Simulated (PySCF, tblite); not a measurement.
**C4H7BrOSi2: geometry, infrared bands and NMR shifts**

Wanted: the infrared bands and NMR shifts of C4H7BrOSi2 (`C#C[C@@H]1C[SiH2]O[Si@H]1Br`), by calculation.

Computed with tblite 0.8.0 and PySCF 2.14.0, with density-fitted response routines of our own, on a single molecule in the gas phase. Atoms are numbered from 0 throughout.

### Step 1. The molecule as given

15 atoms, charge 0, multiplicity 1; geometry from: force field or distance geometry start.

Bonds of the start (Å): C0–C1 1.21, C1–C2 1.43, C2–C3 1.53, C3–Si4 1.88, Si4–O5 1.72, O5–Si6 1.74, Si6–Br7 2.23, Si6–C2 1.90, C0–H8 1.07, C2–H9 1.13, C3–H10 1.09, C3–H11 1.10, Si4–H12 1.47, Si4–H13 1.46, Si6–H14 1.45.

### Step 2. Relaxing the molecule with GFN2-xTB

Job settings and geometry (Å):

```
{"job": {"kind": "relax", "xc": "GFN2-xTB", "basis": "xTB"}, "charge": 0, "multiplicity": 1}
C      2.819900    -1.304200    -0.221000
C      1.728400    -0.834700    -0.010400
C      0.444800    -0.278800     0.276100
C     -0.666200    -0.911400    -0.560000
Si    -2.080800     0.259100    -0.146800
O     -1.359000     1.783000     0.211000
Si     0.246400     1.487200    -0.388900
Br     1.785700     2.874900     0.430300
H      3.779800    -1.722500    -0.433800
H      0.160500    -0.256600     1.364700
H     -0.386900    -0.843100    -1.610200
H     -0.870100    -1.952900    -0.264500
H     -2.819100    -0.293100     1.001800
H     -2.902100     0.480800    -1.338800
H      0.114100     1.520400    -1.837200
```

Command:

```sh
$ OMP_NUM_THREADS=1 python probes_run.py task.json out
```

The driver reads the jobs from task.json and runs them one after another.

**Question.** This job is followed by: GFN2-xTB harmonic vibrations, gas phase; GIAO PBE0/pcSseg-1 NMR shielding, non-relativistic, gas phase. Predict these results of the whole session: strongest single infrared mode (GFN2-xTB); zero-point energy (GFN2-xTB); ¹³C shifts against TMS (PBE0/pcSseg-1); ¹H shifts against TMS (PBE0/pcSseg-1); ²⁹Si shifts against TMS (PBE0/pcSseg-1); ¹⁷O shifts against H2O (PBE0/pcSseg-1); ⁷⁹Br shifts against HBr (PBE0/pcSseg-1).

**Answer**, as computed:

| quantity | value |
| --- | --- |
| strongest single infrared mode (GFN2-xTB) | 951 cm⁻¹, 379 km/mol |
| zero-point energy (GFN2-xTB) | 59.4 kcal/mol |
| ¹³C shifts against TMS (PBE0/pcSseg-1) | 88.2, 75.8, 22.4, 21.7 ppm |
| ¹H shifts against TMS (PBE0/pcSseg-1) | 5.62, 5.21, 5.16, 2.41, 1.79, 1.60, 1.43 ppm |
| ²⁹Si shifts against TMS (PBE0/pcSseg-1) | 18.5, -4.4 ppm |
| ¹⁷O shifts against H2O (PBE0/pcSseg-1) | 82.8 ppm |
| ⁷⁹Br shifts against HBr (PBE0/pcSseg-1) | 89 ppm |

In words: The optimisation took 87 steps and gained 0.955 eV; among the close pairs (by a distance rule), O5–Si6 changed most, from 1.739 to 1.622 Å. All 39 modes are real, so the xTB geometry is a minimum. The strongest single mode, at 951 cm⁻¹, moves mainly O5. Unscaled tight-binding wavenumbers are off by several per cent, some by more. Its intensities can rank the bands wrongly. At PBE0/pcSseg-1: The widest tensor belongs to Br7: span 616 ppm, with a paramagnetic part of -591 ppm. Spin-orbit coupling is left out, which matters for shieldings and couplings at and beside the heavy atoms.

Wall-clock with 15 atoms in the input: PBE0/pcSseg-1 NMR shielding in PySCF, 70 s, on one thread of Arm Neoverse N1. Time covers all that its run computed. The hosts were shared with other jobs.
